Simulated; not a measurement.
# CaSc: candidate structures, part 2 of 3

2 trial structures of CaSc are relaxed, then compared.

DFT PBE, scalar-relativistic, plane waves, PAW. The steps go on from the part before.

### Step 5. Changed: dispersion d4, pseudopotentials.kind paw, pseudopotentials.source jth, ecutwfc left out

The input, input.yaml:

```yaml
crystal:
  lattice:
    - [3.9792910132, 0.0, 0.0]
    - [0.0, 3.9792910132, 0.0]
    - [0.0, 0.0, 3.9792910132]
  atoms:
    - { symbol: Ca, position: [0.0, 0.0, 0.0] }
    - { symbol: Sc, position: [0.5, 0.5, 0.5] }
kpoints:
  mp_grid: { grid: [14, 14, 14] }
hamiltonian:
  xc: pbe
  dispersion: d4
  pseudopotentials: { kind: paw, source: jth }
scf:
  occupations: { method: gaussian, width: 0.1 }
output:
  forces: true
  eigenvalues: true
  stress: true
```

The run is started by

```console
$ dft run input.yaml --threads 1 --pin off --max-ram 2560MiB --backend cpu --events-out ev --progress --plain --runs-dir out
```

Output, shortened:

```text
Warning: <dir> the checks of this Ca dataset prove no rule for summing its radial tables, as where they were carried onto another mesh than they were made on, and Gregory's rule is taken, under which a leading mesh point left out moves its sums only by what lay on the interval it spanned. [...]
Warning: <dir> the checks of this Sc dataset prove no rule for summing its radial tables, as where they were carried onto another mesh than they were made on, and Gregory's rule is taken, under which a leading mesh point left out moves its sums only by what lay on the interval it spanned. [...]
Warning: RAYON_NUM_THREADS=1 ignored (pool sized by the plan → 1); use --threads N
[...]
Pseudopotentials: kind: paw
[...]
SCF converged after 8 iterations
Free energy (F): -3951.867588 eV
[...]
E sigma→0 (E₀):  -3951.855712 eV
Entropy (-TS):   -0.023751 eV (-11.876 meV/atom)
Fermi energy:    6.997526 eV
[...]
--- Forces (eV/Å), atoms counted from 1 ---
  atom   1  Ca    -0.00000000    -0.00000000    -0.00000000
  atom   2  Sc     0.00000000    -0.00000000    -0.00000000
[...]
--- Stress (GPa, compression-positive) ---
       -0.715159       0.000000       0.000000
       -0.000000      -0.715159       0.000000
        0.000000       0.000000      -0.715159
  P = ⅓ Tr σ = -0.7152 GPa (-7.152 kbar)
--- Band table (eV; the first three rows and the last of 120) ---
  k-point 0: bands = ["-43.2306", "-34.0361", "-21.8279", "-21.8279", "-21.8279", "-15.0341", "-15.0341", "-15.0341", "2.3865", "6.3466", "6.3466", "8.4661", "8.4661", "8.4661", "10.2840"]
[...]
```

It took 27 s on 1 thread of Arm Neoverse V1, shared host; peak memory 0.79 GiB.

```
    run     ending   energy change  pressure (GPa)  gap (eV)  force (eV/Å)  cycles  time
 step 4  converged               -             0.0      0.00          0.00       -  22 s
variant  converged  not comparable            -0.7      0.00          0.00       8  27 s
```

After a change of potentials the difference of the totals has no physical meaning; the pressure goes from 0.0 to -0.7 GPa. The dispersion term and cutoff changed too.

### Step 6. Candidate B: FeS type (P4/nmm, No. 129)

The structure is tetragonal, space group P4/nmm (No. 129). Conventional cell: a = 4.193 Å, b = 4.193 Å, c = 5.745 Å, α = 90.00°, β = 90.00°, γ = 90.00°. Ca (site symmetry -4m2) has 4 Sc at 2.58 Å as nearest neighbours. Around Sc (site symmetry 4mm) lie 4 Ca at 2.58 Å.

```xyz
4
Lattice="4.1934 0.0000 0.0000 0.0000 4.1934 0.0000 0.0000 0.0000 5.7451" Properties=species:S:1:pos:R:3 pbc="T T T"
Ca    0.0000    0.0000    0.0000
Ca    2.0967    2.0967    0.0000
Sc    0.0000    2.0967    1.4949
Sc    2.0967    0.0000    4.2502
```

### Step 7. A first look at the start (candidate B)

The input, input.yaml:

```yaml
crystal:
  lattice:
    - [4.1933847229, 0.0, 0.0]
    - [0.0, 4.1933847229, 0.0]
    - [0.0, 0.0, 5.7450569303]
  atoms:
    - { symbol: Ca, position: [0.0, 0.0, 0.0] }
    - { symbol: Ca, position: [0.5, 0.5, 0.0] }
    - { symbol: Sc, position: [0.0, 0.5, 0.2602] }
    - { symbol: Sc, position: [0.5, 0.0, 0.7398] }
basis:
  ecutwfc: 420
kpoints:
  mp_grid: { grid: [4, 4, 4] }
hamiltonian:
  xc: pbe
scf:
  occupations: { method: gaussian, width: 0.1 }
  lower_state_search: "off"
output:
  forces: true
  stress: true
  eigenvalues: true
```

The run is started by

```console
$ dft run input.yaml --threads 1 --pin off --max-ram 2560MiB --backend cpu --events-out ev --progress --plain --runs-dir out
```

Output, shortened:

```text
[...]
SCF converged after 7 iterations
Free energy (F): -7895.659912 eV
[...]
E sigma→0 (E₀):  -7895.653793 eV
Entropy (-TS):   -0.012238 eV (-3.060 meV/atom)
Fermi energy:    8.702259 eV
[...]
--- Forces (eV/Å), atoms counted from 1 ---
  atom   1  Ca     0.00000000     0.00000000    -0.00000000
  atom   2  Ca     0.00000000     0.00000000     0.00000000
  atom   3  Sc    -0.00000000     0.00000000     4.10211291
  atom   4  Sc    -0.00000000     0.00000000    -4.10211291
[...]
--- Stress (GPa, compression-positive) ---
       19.135835       0.000000       0.000000
        0.000000      19.135835       0.000000
        0.000000       0.000000       5.407978
  P = ⅓ Tr σ = 14.5599 GPa (145.599 kbar)
--- Band table (eV; the first three rows and the last of 18) ---
[... band rows left out ...]
[...]
```

Run time: 3 s. Hardware: 1 thread of Arm Neoverse V1, shared host; peak memory 0.35 GiB.

From the probe: pressure 14.6 GPa, largest force 4.10 eV/Å, gap on this mesh none (metal). With stress or forces this large, a rough relaxation on a coarse mesh goes ahead of the careful one.

### Step 8. A loose first relaxation (candidate B)

input.yaml, as its differences from that of step 7:

```diff
@@ -23 +23,6 @@
   eigenvalues: true
+relax:
+  adjacent_minimum: "off"
+  f_tol: 0.04
+  max_steps: 70
+  cell: { stress_tol: 0.4 }
```

The run is started by

```console
$ dft run input.yaml --threads 1 --pin off --max-ram 2560MiB --backend cpu --events-out ev --progress --plain --runs-dir out
```

Output:

```text
Warning: RAYON_NUM_THREADS=1 ignored (pool sized by the plan → 1); use --threads N
Engine: dft, aarch64-unknown-linux-gnu
Pseudopotentials: kind: paw
Pseudopotential: Ca, paw, valence charge 10, recommended cutoff 420 eV (normal), Ca.paw
Pseudopotential: Sc, paw, valence charge 11, recommended cutoff 420 eV (normal), Sc.paw
Functional definition: PBE
  parameter kappa = 0.804
  parameter beta = 0.06672455060314922
  exchange = pbe_x(kappa = kappa, mu = beta*pi^2/3)
  correlation = pbe_c(beta = beta)
Crystal: 4 atoms, lattice volume = 101.024 Å³
Basis set: ecut = 420 eV, 1943 PW (Γ), exchange–correlation on 60×60×80 points (8 copies of the dense FFT grid, shifted against one another)
Bands: 26, of which v1, the nominal top of the filled ones, is band 21 counted from 1 (20 counted from 0)
Symmetry: 16 space group operations
Space group: P4/nmm (ITA 129), of the structure as read, at distance tolerance 4.7e-5 Å
k-points: 18 of 64
Non-local potential: Ca, projectors of the file, l = 0: 3, l = 1: 2, l = 2: 2
Non-local potential: Sc, projectors of the file, l = 0: 3, l = 1: 2, l = 2: 3, l = 3: 1
PAW form: soft (Blöchl's): semilocal exchange-correlation on the pseudo side does not see the compensation charge
PAW one-centre angular grid: Ca, 110 points (default); XC on 64 Gauss nodes
PAW one-centre angular grid: Sc, 590 points (default); XC on 64 Gauss nodes
Initial density: superposition of atomic densities (neutral atoms: chi_scale 0, normalization atom), corrected by the library's trained network
Initial wavefunctions: pseudopotential atomic-orbital guess
Functional: x = pbe(κ = 0.804, μ = 0.2195149727645171), c = pbe(β = 0.06672455060314922)
SCF iter   1: F=—  HF=-7895.693245 eV  |F-HF|=—  |Δ(HF+E_count)|=         —  Δρ=9.48e-3  dr2=2.34e-1  ethr=1.77e-3  ⟨swp⟩=5.4  Hψ=2165  notcnv=0
preconditioner: auto → Kerker (q_TF=auto, 2.357 Å⁻¹)  [metal: Δε(μ)=0.072 eV  Ē_g=1.746 eV  σ=0.100 eV  W_gap=0.39  n_scr=20 (ndim 8)  ℏωp=11.7 eV  f_vac=0.000  D(μ)=3.05/eV (n_scr^D=20)]
SCF iter   2: F=—  HF=-7895.665684 eV  |F-HF|=—  |Δ(HF+E_count)|=   2.76e-2  Δρ=4.36e-3  dr2=4.21e-2  ethr=5.57e-4  ⟨swp⟩=2.0  Hψ=733  notcnv=0  defer=4
SCF iter   3: F=—  HF=-7895.660654 eV  |F-HF|=—  |Δ(HF+E_count)|=   5.03e-3  Δρ=1.60e-3  dr2=6.21e-3  ethr=1.00e-4  ⟨swp⟩=2.0  Hψ=527  notcnv=0  defer=4
SCF iter   4: F=—  HF=-7895.659964 eV  |F-HF|=—  |Δ(HF+E_count)|=   6.90e-4  Δρ=3.95e-4  dr2=2.98e-4  ethr=1.48e-5  ⟨swp⟩=2.0  Hψ=549  notcnv=0  defer=4
SCF iter   5: F=—  HF=-7895.659937 eV  |F-HF|=—  |Δ(HF+E_count)|=   2.68e-5  Δρ=1.26e-4  dr2=2.41e-5  ethr=7.10e-7  ⟨swp⟩=2.0  Hψ=553  notcnv=0  defer=4
SCF iter   6: F=—  HF=-7895.659912 eV  |F-HF|=—  |Δ(HF+E_count)|=   2.54e-5  Δρ=3.47e-5  dr2=2.05e-6  ethr=5.74e-8  ⟨swp⟩=1.6  Hψ=488  notcnv=0  defer=4
SCF iter   7: F=-7895.659912 eV  HF=-7895.659912 eV  |F-HF|=3.89e-9  |Δ(HF+E_count)|=   1.01e-7  Δρ=7.47e-6  dr2=4.75e-8  ethr=2.38e-10  ⟨swp⟩=4.7  Hψ=1935  notcnv=0
SCF 1 converged in 7 iterations: F = -7895.659912 eV  dr2 = 4.75e-8
relax step   1: F+E_penalty+E_count = -7895.65991160 eV  Δ(F+E_penalty+E_count) = +0.000e0 eV  max|allowed force component| = 4.102e0 eV/Å  Δτ_max = 0.0000 Å  P = +14.560 GPa  Ω = 101.024 Å³  (7 SCF iters, dr2 threshold 1.00e-7 eV, accepted)
Crystal: 4 atoms, lattice volume = 105.875 Å³
Basis set: ecut = 420 eV, 2051 PW (Γ), exchange–correlation on 60×60×80 points (8 copies of the dense FFT grid, shifted against one another)
Initial density: handed on by an earlier stage of this run
Initial wavefunctions: those handed on with the density
SCF iter   1: F=—  HF=-7898.032410 eV  |F-HF|=—  |Δ(HF+E_count)|=         —  Δρ=1.71e-2  dr2=1.68e0  ethr=3.10e-3  ⟨swp⟩=5.5  Hψ=2028  notcnv=0
preconditioner: auto → Kerker (q_TF=auto, 2.339 Å⁻¹)  [metal: Δε(μ)=0.042 eV  Ē_g=1.741 eV  σ=0.100 eV  W_gap=0.23  n_scr=20 (ndim 8)  ℏωp=11.4 eV  f_vac=0.000  D(μ)=7.20/eV (n_scr^D=82)]
SCF iter   2: F=—  HF=-7897.844897 eV  |F-HF|=—  |Δ(HF+E_count)|=   1.88e-1  Δρ=9.13e-3  dr2=4.13e-1  ethr=3.10e-3  ⟨swp⟩=2.0  Hψ=689  notcnv=0
SCF iter   3: F=—  HF=-7897.776496 eV  |F-HF|=—  |Δ(HF+E_count)|=   6.84e-2  Δρ=2.26e-3  dr2=2.38e-2  ethr=9.82e-4  ⟨swp⟩=2.0  Hψ=646  notcnv=0
SCF iter   4: F=—  HF=-7897.772316 eV  |F-HF|=—  |Δ(HF+E_count)|=   4.18e-3  Δρ=7.42e-4  dr2=8.25e-4  ethr=5.66e-5  ⟨swp⟩=2.0  Hψ=569  notcnv=0
SCF iter   5: F=—  HF=-7897.772294 eV  |F-HF|=—  |Δ(HF+E_count)|=   2.27e-5  Δρ=2.20e-4  dr2=5.88e-5  ethr=1.96e-6  ⟨swp⟩=2.0  Hψ=557  notcnv=0
SCF iter   6: F=—  HF=-7897.772170 eV  |F-HF|=—  |Δ(HF+E_count)|=   1.24e-4  Δρ=6.45e-5  dr2=5.15e-6  ethr=1.40e-7  ⟨swp⟩=2.3  Hψ=665  notcnv=0
SCF iter   7: F=-7897.772170 eV  HF=-7897.772170 eV  |F-HF|=1.94e-8  |Δ(HF+E_count)|=   2.79e-7  Δρ=1.37e-5  dr2=2.06e-7  ethr=9.52e-10  ⟨swp⟩=4.1  Hψ=2114  notcnv=0
SCF 2 converged in 7 iterations: F = -7897.772170 eV  dr2 = 2.06e-7
relax step   2: F+E_penalty+E_count = -7897.77217025 eV  Δ(F+E_penalty+E_count) = -2.112e0 eV  max|allowed force component| = 4.034e0 eV/Å  Δτ_max = 0.1949 Å  P = +11.285 GPa  Ω = 105.875 Å³  energy of the carried Pulay correction = -4.978e-4 eV  (7 SCF iters, dr2 threshold 4.00e-7 eV, accepted)
Crystal: 4 atoms, lattice volume = 110.033 Å³
Basis set: ecut = 420 eV, 2147 PW (Γ), exchange–correlation on 60×60×80 points (8 copies of the dense FFT grid, shifted against one another)
iter 1 solved again at ethr=2.70e-3 eV; its pass at ethr=3.10e-3 eV (dr2=1.14e0 eV) is discarded
SCF iter   1: F=—  HF=-7899.897167 eV  |F-HF|=—  |Δ(HF+E_count)|=         —  Δρ=1.52e-2  dr2=1.13e0  ethr=2.70e-3  ⟨swp⟩=1.0  Hψ=2765  notcnv=0
preconditioner: auto → Kerker (q_TF=auto, 2.324 Å⁻¹)  [metal: Δε(μ)=0.010 eV  Ē_g=1.720 eV  σ=0.100 eV  W_gap=0.06  n_scr=28 (ndim 8)  ℏωp=11.2 eV  f_vac=0.000  D(μ)=6.19/eV (n_scr^D=56)]
SCF iter   2: F=—  HF=-7899.771971 eV  |F-HF|=—  |Δ(HF+E_count)|=   1.25e-1  Δρ=9.05e-3  dr2=3.35e-1  ethr=2.70e-3  ⟨swp⟩=2.0  Hψ=576  notcnv=0
SCF iter   3: F=—  HF=-7899.723168 eV  |F-HF|=—  |Δ(HF+E_count)|=   4.88e-2  Δρ=1.96e-3  dr2=4.26e-3  ethr=7.98e-4  ⟨swp⟩=2.1  Hψ=653  notcnv=0
SCF iter   4: F=—  HF=-7899.723230 eV  |F-HF|=—  |Δ(HF+E_count)|=   6.22e-5  Δρ=7.67e-4  dr2=7.23e-4  ethr=1.02e-5  ⟨swp⟩=2.2  Hψ=661  notcnv=0
SCF iter   5: F=—  HF=-7899.723308 eV  |F-HF|=—  |Δ(HF+E_count)|=   7.75e-5  Δρ=2.02e-4  dr2=6.61e-5  ethr=1.72e-6  ⟨swp⟩=2.7  Hψ=786  notcnv=0
SCF iter   6: F=—  HF=-7899.723158 eV  |F-HF|=—  |Δ(HF+E_count)|=   1.50e-4  Δρ=4.53e-5  dr2=4.57e-6  ethr=1.57e-7  ⟨swp⟩=2.0  Hψ=559  notcnv=0
SCF iter   7: F=-7899.723158 eV  HF=-7899.723158 eV  |F-HF|=1.74e-8  |Δ(HF+E_count)|=   1.32e-7  Δρ=1.06e-5  dr2=1.44e-7  ethr=9.52e-10  ⟨swp⟩=6.4  Hψ=2101  notcnv=0
SCF 3 converged in 7 iterations: F = -7899.723158 eV  dr2 = 1.44e-7
relax step   3: F+E_penalty+E_count = -7899.72315803 eV  Δ(F+E_penalty+E_count) = -1.951e0 eV  max|allowed force component| = 4.249e0 eV/Å  Δτ_max = 0.1973 Å  P = +9.265 GPa  Ω = 110.033 Å³  energy of the carried Pulay correction = -9.063e-4 eV  (7 SCF iters, dr2 threshold 4.00e-7 eV, accepted)
[... from here on, the SCF cycles and remarks between the steps are left out ...]
relax step   4: F+E_penalty+E_count = -7901.45381677 eV  Δ(F+E_penalty+E_count) = -1.731e0 eV  max|allowed force component| = 3.444e0 eV/Å  Δτ_max = 0.1970 Å  P = +6.764 GPa  Ω = 113.542 Å³  energy of the carried Pulay correction = -1.239e-3 eV  (7 SCF iters, dr2 threshold 4.00e-7 eV, accepted)
relax step   5: F+E_penalty+E_count = -7902.69663100 eV  Δ(F+E_penalty+E_count) = -1.243e0 eV  max|allowed force component| = 2.070e0 eV/Å  Δτ_max = 0.1965 Å  P = +4.170 GPa  Ω = 117.192 Å³  energy of the carried Pulay correction = -1.573e-3 eV  (6 SCF iters, dr2 threshold 4.00e-7 eV, accepted)
relax step   6: F+E_penalty+E_count = -7903.54186491 eV  Δ(F+E_penalty+E_count) = -8.452e-1 eV  max|allowed force component| = 1.351e0 eV/Å  Δτ_max = 0.2000 Å  P = +1.118 GPa  Ω = 125.664 Å³  energy of the carried Pulay correction = -2.309e-3 eV  (7 SCF iters, dr2 threshold 4.00e-7 eV, accepted)
relax step   7: F+E_penalty+E_count = -7904.00784883 eV  Δ(F+E_penalty+E_count) = -4.660e-1 eV  max|allowed force component| = 7.123e-1 eV/Å  Δτ_max = 0.1945 Å  P = -0.144 GPa  Ω = 127.931 Å³  energy of the carried Pulay correction = -2.497e-3 eV  (6 SCF iters, dr2 threshold 4.00e-7 eV, accepted)
relax step   8: F+E_penalty+E_count = -7904.20466624 eV  Δ(F+E_penalty+E_count) = -1.968e-1 eV  max|allowed force component| = 2.022e-2 eV/Å  Δτ_max = 0.1920 Å  P = -0.217 GPa  Ω = 127.446 Å³  energy of the carried Pulay correction = -2.457e-3 eV  (6 SCF iters, dr2 threshold 4.00e-7 eV, accepted)
relax step   9: F+E_penalty+E_count = -7904.21530122 eV  Δ(F+E_penalty+E_count) = -1.063e-2 eV  max|allowed force component| = 1.621e-2 eV/Å  Δτ_max = 0.0011 Å  P = -0.507 GPa  Ω = 128.525 Å³  energy of the carried Pulay correction = -2.545e-3 eV  (6 SCF iters, dr2 threshold 4.00e-7 eV, accepted)
relax step  10: F+E_penalty+E_count = -7904.22213372 eV  Δ(F+E_penalty+E_count) = -6.832e-3 eV  max|allowed force component| = 8.303e-4 eV/Å  Δτ_max = 0.0046 Å  P = -0.153 GPa  Ω = 126.955 Å³  energy of the carried Pulay correction = -2.416e-3 eV  (6 SCF iters, dr2 threshold 4.00e-7 eV, accepted)
Basis set: ecut = 420 eV, 2477 PW (Γ), exchange–correlation on 72×72×72 points (8 copies of the dense FFT grid, shifted against one another)
Initial wavefunctions: pseudopotential atomic-orbital guess (no wavefunctions were taken with the density)
iter 1 solved again at ethr=5.50e-7 eV; its pass at ethr=3.10e-3 eV (dr2=2.31e-4 eV) is discarded
SCF iter   1: F=—  HF=-7904.241537 eV  |F-HF|=—  |Δ(HF+E_count)|=         —  Δρ=4.97e-4  dr2=5.49e-5  ethr=5.50e-7  ⟨swp⟩=2.9  Hψ=3271  notcnv=0
preconditioner: auto → Kerker (q_TF=auto, 2.269 Å⁻¹)  [metal: Δε(μ)=0.010 eV  Ē_g=1.840 eV  σ=0.100 eV  W_gap=0.06  n_scr=26 (ndim 8)  ℏωp=10.4 eV  f_vac=0.000  D(μ)=10.09/eV (n_scr^D=110)]
SCF iter   2: F=—  HF=-7904.241506 eV  |F-HF|=—  |Δ(HF+E_count)|=   3.05e-5  Δρ=2.50e-4  dr2=1.28e-5  ethr=1.31e-7  ⟨swp⟩=2.3  Hψ=770  notcnv=0
SCF iter   3: F=—  HF=-7904.241526 eV  |F-HF|=—  |Δ(HF+E_count)|=   2.02e-5  Δρ=3.19e-5  dr2=4.63e-7  ethr=3.04e-8  ⟨swp⟩=2.0  Hψ=826  notcnv=0
SCF iter   4: F=—  HF=-7904.241527 eV  |F-HF|=—  |Δ(HF+E_count)|=   7.45e-7  Δρ=4.85e-6  dr2=3.38e-8  ethr=1.10e-9  ⟨swp⟩=2.9  Hψ=835  notcnv=0
SCF iter   5: F=—  HF=-7904.241527 eV  |F-HF|=—  |Δ(HF+E_count)|=   2.55e-9  Δρ=1.67e-6  dr2=5.22e-9  ethr=8.06e-11  ⟨swp⟩=1.2  Hψ=473  notcnv=0
SCF iter   6: F=-7904.241527 eV  HF=-7904.241527 eV  |F-HF|=2.09e-10  |Δ(HF+E_count)|=  6.28e-11  Δρ=4.18e-7  dr2=3.45e-10  ethr=6.10e-12  ⟨swp⟩=4.3  Hψ=1421  notcnv=0
SCF 11 converged in 6 iterations: F = -7904.241527 eV  dr2 = 3.45e-10
relax step  11: F+E_penalty+E_count = -7904.24152723 eV  Δ(F+E_penalty+E_count) = -1.939e-2 eV  max|allowed force component| = 8.295e-4 eV/Å  Δτ_max = 0.0000 Å  P = +0.139 GPa  Ω = 126.955 Å³  stress off target by 2.70e-1 GPa  SCF on the basis re-selected at this cell (its energy is not comparable with the rows above)  (6 SCF iters)
basis re-selected at this cell: Δ(F+E_penalty+E_count) = -1.939e-2 eV, ΔP = +0.292 GPa vs the last step (what re-selecting the basis moved, of the pressure what is left beyond the Pulay correction that the steps carried, after the strain that the cell walked since its last selection, with what the two solves' SCF thresholds leave and, on support functions, any second-order correction that the steps lacked; it is no measure of the basis error at this ecutwfc). The dense FFT grid was sized anew with the basis: this SCF ran on 36×36×36 points, the steps before it on 30×30×40, so part of this shift can come from that change (see relax.cell in the input reference). This SCF's stress stands 2.70e-1 GPa from its target on what of the cell is left free (relax.cell.stress_tol is 4.00e-1 GPa) and its largest allowed force component is 8.29e-4 eV/Å (relax.f_tol is 4.00e-2 eV/Å): within both
SCF converged after 6 iterations
Free energy (F): -7904.241527 eV
Harris-Foulkes:  -7904.241527 eV  (|F-HF|=2.09e-10)
Internal energy: -7904.191063 eV  (E = F + TS)
E sigma→0 (E₀):  -7904.216295 eV
Entropy (-TS):   -0.050465 eV (-12.616 meV/atom)
Fermi energy:    6.943133 eV
--- Per-component energies (eV) ---
  E_band       = -697.172842
  E_kinetic    = 1071.614098
  E_local      = -3421.835505  (includes V_loc(G=0)·N_el)
  E_nonlocal   = 294.820359
  E_hartree    = 1157.451889
  E_xc         = -479.439213
  E_vxc        = -595.694211  (∫ρ·V_xc dr)
  E_paw        = -3627.503387  (= ΣΔE_a)
  E_vpaw       = -360.981729  (= ΣTr[D̂ρ^β])
  E_aug_tail   = 0.000008  (compensation charges beyond the density's cutoff)
  E_ewald      = -2899.299312
  E_smearing   = -0.050465  (= −TS)
  E_closure    = -0.000000  (closes the sum)
  Σ components = -7904.241527   (vs F -7904.241527, Δ=0.00e0)
--- Forces (eV/Å), atoms counted from 1 ---
  atom   1  Ca     0.00000000     0.00000000     0.00000000
  atom   2  Ca     0.00000000     0.00000000     0.00000000
  atom   3  Sc     0.00000000     0.00000000    -0.00082949
  atom   4  Sc     0.00000000     0.00000000     0.00082949
  max |Σ_I F_I| component: 0.00e0 eV/Å
--- Stress (GPa, compression-positive) ---
        0.270033      -0.000000       0.000000
       -0.000000       0.270033       0.000000
        0.000000       0.000000      -0.124024
  P = ⅓ Tr σ = 0.1387 GPa (1.387 kbar)
--- Band table (eV; the first three rows and the last of 18) ---
  k-point 0: bands = ["-43.2308", "-43.2142", "-34.1814", "-34.1400", "-21.8631", "-21.8590", "-21.8590", "-21.8406", "-21.7651", "-21.7651", "-15.3166", "-15.3166", "-15.1757", "-15.1236", "-15.1098", "-15.1098", "2.3679", "5.8730", "5.9634", "6.0393", "6.7906", "6.7940", "6.7940", "7.9346", "8.5569", "8.5569"]
  k-point 1: bands = ["-43.2307", "-43.2143", "-34.1814", "-34.1400", "-21.8628", "-21.8589", "-21.8589", "-21.8410", "-21.7651", "-21.7651", "-15.3171", "-15.3171", "-15.1794", "-15.1251", "-15.1100", "-15.1100", "2.7650", "5.2642", "6.1687", "6.3838", "6.9095", "6.9255", "6.9255", "7.7635", "8.2342", "8.2342"]
  k-point 2: bands = ["-43.2307", "-43.2142", "-34.1814", "-34.1399", "-21.8625", "-21.8587", "-21.8587", "-21.8414", "-21.7650", "-21.7650", "-15.3176", "-15.3176", "-15.1830", "-15.1266", "-15.1101", "-15.1101", "3.6926", "4.0675", "6.4107", "6.9590", "7.0578", "7.1441", "7.1441", "7.8128", "7.8128", "7.8505"]
  k-point 17: bands = ["-43.2224", "-43.2224", "-34.1603", "-34.1603", "-21.8712", "-21.8712", "-21.8526", "-21.8526", "-21.7562", "-21.7562", "-15.3479", "-15.3479", "-15.1513", "-15.1513", "-15.0889", "-15.0889", "5.4488", "5.4488", "5.7350", "5.7350", "6.9065", "6.9065", "7.1209", "7.1209", "7.8900", "7.8900"]
--- Relaxed structure (10 steps of the walk, 10 accepted, 1 SCFs on fresh bases) ---
  F+E_penalty+E_count = -7904.24152723 eV   max|allowed force component| = 8.295e-4 eV/Å   (the final SCF, on the basis selected at the relaxed cell)
  cell:  # Å, volume = 126.9548 Å³
    - [4.925367049111911, -5.2021778749894314e-34, 0.0]
    - [-5.2021778749894314e-34, 4.925367049111911, 0.0]
    - [0.0, 0.0, 5.233255216260775]
  atoms:
    - { symbol: Ca, position: [-3.840399503131728e-36, -2.2481754755559456e-36, 1.2078024618539139e-18] }
    - { symbol: Ca, position: [0.5, 0.5, 1.2078024618539139e-18] }
    - { symbol: Sc, position: [3.335821466223896e-36, 0.5, 0.5000381494444875] }
    - { symbol: Sc, position: [0.5, 1.2053808659464499e-36, 0.49996185055551245] }
```

It took 38 s on 1 thread of Arm Neoverse V1, shared host; peak memory 0.38 GiB.

Step by step:

```csv
step,energy from step 1 (eV/cell),largest force component (eV/Å),pressure (GPa),volume (Å³)
1,0.0000,4.1021,14.56,101.02
2,-2.1123,4.0342,11.29,105.87
3,-4.0632,4.2495,9.26,110.03
4,-5.7939,3.4435,6.76,113.54
5,-7.0367,2.0697,4.17,117.19
6,-7.8820,1.3509,1.12,125.66
7,-8.3479,0.7123,-0.14,127.93
8,-8.5448,0.0202,-0.22,127.45
9,-8.5554,0.0162,-0.51,128.52
10,-8.5622,0.0008,-0.15,126.95
11,-8.5816,0.0008,0.14,126.95
```

Step 1 is the start. Step 11 repeats the geometry before it on a plane-wave basis chosen anew for that cell, so its energy need not be comparable with the rows above.

|  | before | after | change |
| --- | --- | --- | --- |
| a (Å) | 4.193 | 4.925 | +17.5 % |
| b (Å) | 4.193 | 4.925 | +17.5 % |
| c (Å) | 5.745 | 5.233 | -8.9 % |
| volume (Å³/atom) | 25.26 | 31.74 | +25.7 % |
| shortest distance (Å) | 2.575 | 3.483 | +35.3 % |
| space group (0.01 Å) | P4/nmm | P4/mmm | changed |

(Continued in part 3 of 3.)
